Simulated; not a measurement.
# Cs started on a Ca site and Ca started on a Cs site in perovskite CsCaF3, 40 atoms, charge 0, part 2 of 3

unnamed code, PAW. Earlier steps stand in the parts before.

**3. HSE06 on the final geometry**

Contents of in.yaml:

```yaml
crystal:
  lattice:
    - [8.988828, 0.000000, 0.000000]
    - [0.000000, 8.988828, 0.000000]
    - [0.000000, 0.000000, 8.988828]
  atoms:
    - { symbol: Ca, position: [0.996082, 0.038438, 0.100327] }
    - { symbol: Ca, position: [0.247499, 0.240775, 0.757188] }
    - { symbol: Ca, position: [0.246207, 0.763176, 0.243283] }
    - { symbol: Ca, position: [0.251952, 0.748116, 0.747986] }
    - { symbol: Ca, position: [0.755427, 0.254467, 0.261145] }
    - { symbol: Ca, position: [0.754242, 0.243335, 0.759632] }
    - { symbol: Ca, position: [0.753236, 0.751871, 0.243260] }
    - { symbol: Ca, position: [0.756244, 0.752249, 0.743497] }
    - { symbol: Cs, position: [0.011678, 0.002733, 0.514859] }
    - { symbol: Cs, position: [0.994749, 0.507610, 0.988656] }
    - { symbol: Cs, position: [0.999238, 0.493691, 0.514089] }
    - { symbol: Cs, position: [0.500423, 0.986436, 0.988165] }
    - { symbol: Cs, position: [0.498299, 0.000208, 0.496958] }
    - { symbol: Cs, position: [0.513706, 0.521066, 0.985613] }
    - { symbol: Cs, position: [0.501874, 0.502914, 0.514087] }
    - { symbol: Cs, position: [0.280174, 0.295555, 0.222733] }
    - { symbol: F, position: [0.155640, 0.171442, 0.973320] }
    - { symbol: F, position: [0.282168, 0.257716, 0.522199] }
    - { symbol: F, position: [0.273285, 0.743482, 0.995433] }
    - { symbol: F, position: [0.250656, 0.750104, 0.496735] }
    - { symbol: F, position: [0.808992, 0.209056, 0.008249] }
    - { symbol: F, position: [0.731654, 0.259459, 0.509292] }
    - { symbol: F, position: [0.737180, 0.752176, 0.992533] }
    - { symbol: F, position: [0.763930, 0.743465, 0.492371] }
    - { symbol: F, position: [0.991495, 0.221877, 0.268860] }
    - { symbol: F, position: [0.997645, 0.255374, 0.720335] }
    - { symbol: F, position: [0.993075, 0.798661, 0.178961] }
    - { symbol: F, position: [0.003504, 0.744703, 0.747748] }
    - { symbol: F, position: [0.539708, 0.175550, 0.229797] }
    - { symbol: F, position: [0.502309, 0.254345, 0.796050] }
    - { symbol: F, position: [0.500302, 0.748494, 0.251005] }
    - { symbol: F, position: [0.505057, 0.739502, 0.737816] }
    - { symbol: F, position: [0.205645, 0.998660, 0.236841] }
    - { symbol: F, position: [0.270199, 0.992931, 0.732420] }
    - { symbol: F, position: [0.148139, 0.551314, 0.256801] }
    - { symbol: F, position: [0.253857, 0.494859, 0.769519] }
    - { symbol: F, position: [0.787287, 0.998574, 0.247887] }
    - { symbol: F, position: [0.743230, 0.997948, 0.737270] }
    - { symbol: F, position: [0.743448, 0.501131, 0.237800] }
    - { symbol: F, position: [0.747040, 0.497676, 0.759092] }
  symmetry: { detect: false }
kpoints:
  mp_grid: { grid: [1, 1, 1], shift: [0.25, 0.25, 0.25] }
hamiltonian:
  xc: hse06
scf:
  occupations: { method: fermi_dirac, width: 0.01 }
output:
  forces: true
  eigenvalues: true
  populations: true
  eigenstates: { kpoints: [[0.25, 0.25, 0.25]], e_range: [-6.0, 6.0], localisation: true }
```

The run is started by

```sh
$ dft run in.yaml --threads 8 --pin off --max-ram 13300MiB --runs-dir r --events-out ev --progress --plain
```

Standard output:

```text
Pseudopotentials: kind: paw
Functional definition: HSE06
  parameter a = 0.25
  parameter omega = 0.11/bohr
  exchange = pbe_x - a*pbe_x_sr(omega) + a*exact_x_sr(omega)
  correlation = pbe_c
Crystal: 40 atoms, lattice volume = 726.289 Å³
Basis set: ecut = 420 eV, 14147 PW (Γ), exchange–correlation on 128×128×128 points (8 copies of the dense FFT grid, shifted against one another)
Bands: 200, of which v1, the nominal top of the filled ones, is band 160 counted from 1 (159 counted from 0)
Symmetry: 1 space group operations
k-points: 1
Non-local potential: Ca, projectors of the file, l = 0: 3, l = 1: 2, l = 2: 2
Non-local potential: Cs, projectors of the file, l = 0: 3, l = 1: 2, l = 2: 2, l = 3: 2
Non-local potential: F, projectors of the file, l = 0: 2, l = 1: 2, l = 2: 1
PAW form: soft (Blöchl's): semilocal exchange-correlation on the pseudo side does not see the compensation charge
PAW frozen core: Ca, regenerated for the run's functional, and the local potential with it (the file was generated under x = pbe(κ = 0.804, μ = 0.2195149727645171), c = pbe(β = 0.06672455060314922))
PAW frozen core: Cs, regenerated for the run's functional, and the local potential with it (the file was generated under x = pbe(κ = 0.804, μ = 0.2195149727645171), c = pbe(β = 0.06672455060314922))
PAW frozen core: F, regenerated for the run's functional, and the local potential with it (the file was generated under x = pbe(κ = 0.804, μ = 0.2195149727645171), c = pbe(β = 0.06672455060314922))
PAW one-centre angular grid: Ca, 110 points (default); XC on 64 Gauss nodes
PAW one-centre angular grid: Cs, 194 points (default); XC on 96 Gauss nodes
PAW one-centre angular grid: F, 110 points (default); XC on 64 Gauss nodes
Initial density: superposition of atomic densities (neutral atoms: chi_scale 0, normalization atom), corrected by the library's trained network
Initial wavefunctions: pseudopotential atomic-orbital guess
Functional: x = pbe(κ = 0.804, μ = 0.2195149727645171), c = pbe(β = 0.06672455060314922), warm-up for x = pbe(κ = 0.804, μ = 0.2195149727645171) + 0.25 (exact − pbe) at short range (hse, ω = 0.20786987370883472 Å⁻¹), c = pbe(β = 0.06672455060314922); HSE06 as pw.x's `hse` composes it (authors' and Libxc's form: `xc: wpbeh`)
SCF iter   1: F=—  HF=-79369.699604 eV  |F-HF|=—  |Δ(HF+E_count)|=         —  Δρ=9.97e-4  dr2=1.64e-2  ethr=1.77e-3  ⟨swp⟩=16.0  Hψ=1213  notcnv=0
preconditioner: auto → none  [insulator: Δε(μ)=6.683 eV  Ē_g=16.679 eV  σ=0.010 eV  W_gap=1.00  n_scr=170 (ndim 8)  ℏωp=24.0 eV  f_vac=0.058  D(μ)=0.00/eV (n_scr^D=0)]
SCF iter   2: F=-79369.709286 eV  HF=-79369.709355 eV  |F-HF|=6.95e-5  |Δ(HF+E_count)|=   9.75e-3  Δρ=6.19e-4  dr2=2.20e-3  ethr=5.12e-6  ⟨swp⟩=9.0  Hψ=835  notcnv=0  defer=5
SCF 1 stopped early in 2 iterations: F = -79369.709286 eV  dr2 = 2.20e-3
Initial density: handed on by an earlier stage of this run
Initial wavefunctions: those handed on with the density
Functional: x = pbe(κ = 0.804, μ = 0.2195149727645171) + 0.25 (exact − pbe) at short range (hse, ω = 0.20786987370883472 Å⁻¹), c = pbe(β = 0.06672455060314922); HSE06 as pw.x's `hse` composes it (authors' and Libxc's form: `xc: wpbeh`)
Exchange kernel: α = 0.2500, screened, ω = 0.2079 Å⁻¹, Wigner–Seitz truncation, v(0) = 849.2312 eV·Å³, q-mesh 1×1×1, nearest image of the exchange supercell L = 8.99 Å, pair-density grid 45×45×45, without the augmentation charges, whose exchange is taken in its separable form (sized by the pseudopotential files, 64×64×64 at the most)
Frozen-core exchange: fock
SCF iter   1: F=—  HF=-79412.309197 eV  |F-HF|=—  |Δ(HF+E_count)|=         —  Δρ=8.40e-3  dr2=6.60e-1  ethr=6.89e-6  ⟨swp⟩=13.0  Hψ=1113  notcnv=0
preconditioner: auto → none  [insulator: Δε(μ)=8.738 eV  Ē_g=19.411 eV  σ=0.010 eV  W_gap=1.00  n_scr=170 (ndim 8)  ℏωp=24.0 eV  f_vac=0.058  D(μ)=0.00/eV (n_scr^D=0)]
SCF iter   2: F=—  HF=-79412.118506 eV  |F-HF|=—  |Δ(HF+E_count)|=   1.91e-1  Δρ=6.22e-3  dr2=9.62e-2  ethr=6.89e-6  ⟨swp⟩=9.0  Hψ=879  notcnv=0
SCF iter   3: F=—  HF=-79412.192345 eV  |F-HF|=—  |Δ(HF+E_count)|=   7.38e-2  Δρ=2.20e-3  dr2=2.17e-2  ethr=6.89e-6  ⟨swp⟩=7.0  Hψ=747  notcnv=0
SCF iter   4: F=—  HF=-79412.184376 eV  |F-HF|=—  |Δ(HF+E_count)|=   7.97e-3  Δρ=9.31e-4  dr2=3.92e-3  ethr=6.58e-6  ⟨swp⟩=5.0  Hψ=469  notcnv=0
iter 5 solved again at ethr=4.59e-8 eV; its pass at ethr=1.02e-6 eV (dr2=1.47e-4 eV) is discarded
SCF iter   5: F=—  HF=-79412.183215 eV  |F-HF|=—  |Δ(HF+E_count)|=   1.16e-3  Δρ=1.82e-4  dr2=7.12e-4  ethr=4.59e-8  ⟨swp⟩=3.0  Hψ=915  notcnv=0
SCF iter   6: F=—  HF=-79412.189331 eV  |F-HF|=—  |Δ(HF+E_count)|=   6.12e-3  Δρ=6.16e-4  dr2=1.81e-3  ethr=4.53e-8  ⟨swp⟩=8.0  Hψ=829  notcnv=0
SCF iter   7: F=-79412.188727 eV  HF=-79412.188737 eV  |F-HF|=1.04e-5  |Δ(HF+E_count)|=   5.94e-4  Δρ=4.65e-5  dr2=1.90e-5  ethr=4.53e-8  ⟨swp⟩=5.0  Hψ=582  notcnv=0
SCF 2 stopped early in 7 iterations: F = -79412.188727 eV  dr2 = 1.90e-5
  Residual-converged pass: ⟨swp⟩=4.0  Hψ=590  notcnv=0  max |occ|·‖R‖ = 4.6e-6 eV (tolerance 6.7e-6 eV)  dr2=1.90e-5  dr2_onsite=7.63e-7  max |Δocc| = 0.0e0
[... from here the SCF cycle lines were not kept, up to the last twenty ...]
hybrid outer 1: dexx = +1.155e-1 eV, tail = 1.86e-4 eV
SCF iter   1: F=—  HF=-79412.188703 eV  |F-HF|=—  |Δ(HF+E_count)|=         —  Δρ=1.05e-4  dr2=5.08e-5  ethr=2.90e-7  ⟨swp⟩=10.0  Hψ=658  notcnv=0
preconditioner: auto → none  [insulator: Δε(μ)=8.560 eV  Ē_g=19.269 eV  σ=0.010 eV  W_gap=1.00  n_scr=170 (ndim 8)  ℏωp=24.0 eV  f_vac=0.066  D(μ)=0.00/eV (n_scr^D=0)]
SCF iter   2: F=—  HF=-79412.188687 eV  |F-HF|=—  |Δ(HF+E_count)|=   1.59e-5  Δρ=1.74e-5  dr2=1.01e-6  ethr=1.55e-8  ⟨swp⟩=4.0  Hψ=445  notcnv=0
SCF iter   3: F=—  HF=-79412.188689 eV  |F-HF|=—  |Δ(HF+E_count)|=   2.26e-6  Δρ=9.61e-6  dr2=3.64e-7  ethr=2.35e-10  ⟨swp⟩=8.0  Hψ=737  notcnv=0
SCF iter   4: F=—  HF=-79412.188689 eV  |F-HF|=—  |Δ(HF+E_count)|=   8.10e-8  Δρ=3.62e-6  dr2=7.75e-8  ethr=1.09e-10  ⟨swp⟩=4.0  Hψ=499  notcnv=0
SCF iter   5: F=-79412.188689 eV  HF=-79412.188689 eV  |F-HF|=2.43e-9  |Δ(HF+E_count)|=   2.06e-8  Δρ=9.22e-7  dr2=4.65e-9  ethr=1.92e-11  ⟨swp⟩=3.0  Hψ=444  notcnv=0
SCF 3 converged in 5 iterations: F = -79412.188689 eV  dr2 = 4.65e-9
  Residual-converged pass: ⟨swp⟩=3.0  Hψ=408  notcnv=0  max |occ|·‖R‖ = 1.7e-6 eV (tolerance 2.0e-6 eV)  dr2=4.41e-9  dr2_onsite=2.46e-10  max |Δocc| = 0.0e0
hybrid outer 2: dexx = +2.525e-6 eV, tail = 4.99e-8 eV, Δε = 3.77e-3 eV (about 6.79e-5 eV left of the loop's levels), ΔF = 4.98e-3 eV/Å (tail 4.20e-4)
NSCF: frozen V_eff on 1 k-points
hybrid SCF converged: 2 outer / 12 inner (+2 warm-up), last move |dexx| = 2.53e-6 eV, tail = 4.99e-8 eV
Stability not checked: this state was not tested for a lower state beside it, because the functional holds exact exchange (a hybrid, or Hartree-Fock), whose exchange loop this test does not read (fock_operator; see scf.lower_state_search)
Free energy (F): -79412.188689 eV
Harris-Foulkes:  -79412.188689 eV  (|F-HF|=2.43e-9)
Internal energy: -79412.188689 eV  (E = F + TS)
E sigma→0 (E₀):  -79412.188689 eV
Fermi energy:    6.504953 eV
--- Per-component energies (eV) ---
  E_band       = -2580.040786
  E_kinetic    = 8422.711984
  E_local      = -23597.393568  (includes V_loc(G=0)·N_el)
  E_nonlocal   = 2476.757583
  E_hartree    = 8981.314391
  E_xc         = -3558.104612
  E_vxc        = -3884.927222  (∫ρ·V_xc dr)
  E_exx        = -1004.042666  (= α·E_x^exact, valence–valence)
  E_paw        = -52150.238455  (= ΣΔE_a)
  E_vpaw       = -1951.787840  (= ΣTr[D̂ρ^β])
  E_aug_tail   = 0.049394  (compensation charges beyond the density's cutoff)
  E_ewald      = -18980.037785
  E_core_change = -3.204958  (= ΣΔE_core)
  E_smearing   = -0.000000  (= −TS)
  E_closure    = 0.000004  (closes the sum)
  Σ components = -79412.188689   (vs F -79412.188689, Δ=1.46e-11)
--- Forces (eV/Å), atoms counted from 1 ---
  atom   1  Ca    -0.00998526    -0.03516864    -0.09784293
  atom   2  Ca    -0.00593964    -0.00294500     0.02307672
  atom   3  Ca     0.01312165     0.00792604     0.01539260
  atom   4  Ca    -0.00159218    -0.00251373    -0.00144607
  atom   5  Ca     0.00192940     0.01208542     0.00399746
  atom   6  Ca    -0.00492003     0.00135801     0.00744168
  atom   7  Ca    -0.00190290    -0.00924566     0.01045607
  atom   8  Ca     0.00119304     0.00212452    -0.00236454
  atom   9  Cs    -0.00591784    -0.00747852     0.00379917
  atom  10  Cs     0.00104951    -0.02183826     0.00555039
  atom  11  Cs    -0.00312728     0.00108103    -0.02307351
  atom  12  Cs    -0.01126441     0.02102363     0.01320285
  atom  13  Cs     0.00790303    -0.00422525    -0.01780045
  atom  14  Cs    -0.01633626    -0.06168379     0.04762067
  atom  15  Cs    -0.01102389    -0.00809637    -0.04550598
  atom  16  Cs     0.04880015     0.05178123    -0.00978132
  atom  17  F      0.00467289    -0.01345917    -0.03039735
  atom  18  F     -0.00292524     0.00188598    -0.00591891
  atom  19  F     -0.03260604     0.01155254     0.00734633
  atom  20  F     -0.00278767    -0.00945935    -0.01404439
  atom  21  F     -0.01402783    -0.00465358    -0.00764069
  atom  22  F     -0.00199215    -0.00407284    -0.00572271
  atom  23  F      0.03117189     0.02786173     0.00334346
  atom  24  F      0.00217433     0.00536728    -0.00563724
  atom  25  F     -0.01668940     0.05374298     0.02986488
  atom  26  F      0.00289698    -0.00943983     0.02263381
  atom  27  F      0.00569390    -0.01062204     0.00014116
  atom  28  F      0.00139499     0.03361684     0.02467900
  atom  29  F     -0.00091134     0.02066509    -0.01012812
  atom  30  F     -0.00299729    -0.00208377    -0.00508963
  atom  31  F     -0.01324550    -0.01278481     0.00986433
  atom  32  F     -0.00086443     0.01806986    -0.00325115
  atom  33  F      0.04816208    -0.01969348     0.00827194
  atom  34  F     -0.01577200    -0.00168795     0.02031041
  atom  35  F      0.00178762    -0.00856791     0.00143792
  atom  36  F     -0.00040271    -0.00512182    -0.00080230
  atom  37  F     -0.02277033    -0.00515415     0.00557114
  atom  38  F      0.01956926     0.00106602     0.01967983
  atom  39  F      0.00012162    -0.00951243     0.00841519
  atom  40  F      0.00831492    -0.00158629    -0.00548816
  max |Σ_I F_I| component: 1.62e-4 eV/Å
--- Band table (eV) ---
  k-point 0: bands = ["-36.9361", "-36.6296", "-36.5460", "-36.5052", "-36.3790", "-36.2471", "-36.1572", "-36.1534", "-20.1653", "-20.0510", "-19.9558", "-19.9201", "-19.9060", "-19.8948", "-19.8743", "-19.8030", "-19.7430", "-19.7178", "-19.7035", "-19.6797", "-19.6682", "-19.6324", "-19.6114", "-19.6043", "-19.5843", "-19.5642", "-19.4392", "-19.3994", "-19.3904", "-19.3714", "-19.2173", "-18.9576", "-16.8144", "-16.7737", "-16.5161", "-16.4539", "-16.4442", "-16.3994", "-16.3886", "-16.3449", "-16.3247", "-16.2406", "-16.1542", "-16.1194", "-16.0961", "-16.0396", "-16.0209", "-15.9911", "-15.9669", "-15.8841", "-15.8588", "-15.8176", "-15.6751", "-15.6411", "-15.5740", "-15.5622", "-15.5389", "-15.4991", "-15.4781", "-15.4024", "-15.3738", "-15.3481", "-15.2951", "-15.2328", "-3.4408", "-3.2233", "-3.1612", "-3.0562", "-3.0071", "-2.9231", "-2.8522", "-2.8167", "-2.7914", "-2.7444", "-2.7202", "-2.6681", "-2.6406", "-2.5969", "-2.5544", "-2.5105", "-2.4840", "-2.4675", "-2.4060", "-2.3811", "-2.3419", "-2.1845", "-2.1523", "-1.9650", "-0.5954", "-0.4186", "-0.3855", "-0.2660", "-0.2359", "-0.2055", "-0.0887", "-0.0764", "-0.0239", "-0.0134", "0.0303", "0.0775", "0.1005", "0.1281", "0.1647", "0.1905", "0.2431", "0.2632", "0.2953", "0.3321", "0.3423", "0.3659", "0.3855", "0.3945", "0.4032", "0.4350", "0.4677", "0.4876", "0.5347", "0.5528", "0.5653", "0.5819", "0.5991", "0.6161", "0.6545", "0.6823", "0.7001", "0.7253", "0.7359", "0.7590", "0.7744", "0.7868", "0.8214", "0.8380", "0.8534", "0.8743", "0.8845", "0.9014", "0.9290", "0.9430", "0.9774", "0.9871", "1.0109", "1.0199", "1.0348", "1.0681", "1.0898", "1.1132", "1.1307", "1.1697", "1.1931", "1.2097", "1.2459", "1.2898", "1.3837", "1.4373", "1.5217", "1.5498", "1.5592", "1.6267", "1.7911", "2.2257", "10.7842", "11.1612", "11.3855", "11.6546", "11.8514", "11.8948", "12.0004", "12.0994", "12.1250", "12.2076", "12.2659", "12.3590", "12.4009", "12.4896", "12.5151", "12.5496", "12.5998", "12.6435", "12.6996", "12.7289", "12.7640", "12.7934", "12.8414", "12.8729", "12.9747", "13.0206", "13.1251", "13.1524", "13.1979", "13.2434", "13.2829", "13.3661", "13.3968", "13.4499", "13.4957", "13.5794", "13.6150", "13.7127", "13.7685", "13.8190"]
--- Löwdin populations: 40 sites ---
  site symbol       q [e]
     0     Ca      8.2194
     1     Ca      8.2366
     2     Ca      8.2328
     3     Ca      8.2415
     4     Ca      8.2315
     5     Ca      8.2387
     6     Ca      8.2352
     7     Ca      8.2426
     8     Cs      8.0891
     9     Cs      8.0916
    10     Cs      8.0931
    11     Cs      8.0895
    12     Cs      8.0952
    13     Cs      8.0885
    14     Cs      8.0932
    15     Cs      8.0878
    16      F      7.8004
    17      F      7.8040
    18      F      7.8009
    19      F      7.8009
    20      F      7.7949
    21      F      7.7995
    22      F      7.8009
    23      F      7.8008
    24      F      7.7930
    25      F      7.8010
    26      F      7.7927
    27      F      7.8023
    28      F      7.8066
    29      F      7.8014
    30      F      7.8003
    31      F      7.8013
    32      F      7.7946
    33      F      7.8015
    34      F      7.8076
    35      F      7.8009
    36      F      7.7935
    37      F      7.8011
    38      F      7.8001
    39      F      7.8017
  spilling = 0.006849 (of n_electrons = 320.000000)
```

Run time: 50 s. Hardware: 8 threads of Intel Xeon 6975P-C, shared host; peak memory 3 GiB.

Spacing of the frontier levels at the single k point (¼, ¼, ¼): 8.56 eV (2.226 to 10.784 eV).

Frontier states and how far they spread:

```tsv
level (eV)	spin	filling	atoms sharing it	main element	its share	largest atom
-0.60	both	2.00	6.0	F	0.85	F35 (0.33)
-0.43	both	2.00	5.6	F	0.83	F18 (0.31)
0.00	both	2.00	4.4	F	0.76	F35 (0.31)
8.56	both	0.00	23.8	F	0.62	Ca1 (0.13)
8.94	both	0.00	14.9	F	0.44	Cs14 (0.13)
```

On these atoms HSE06 leaves forces up to 0.10 eV/Å (on Ca1), as they were relaxed at another level of theory (and may have been on other k points).

[end of part 2 of 3]
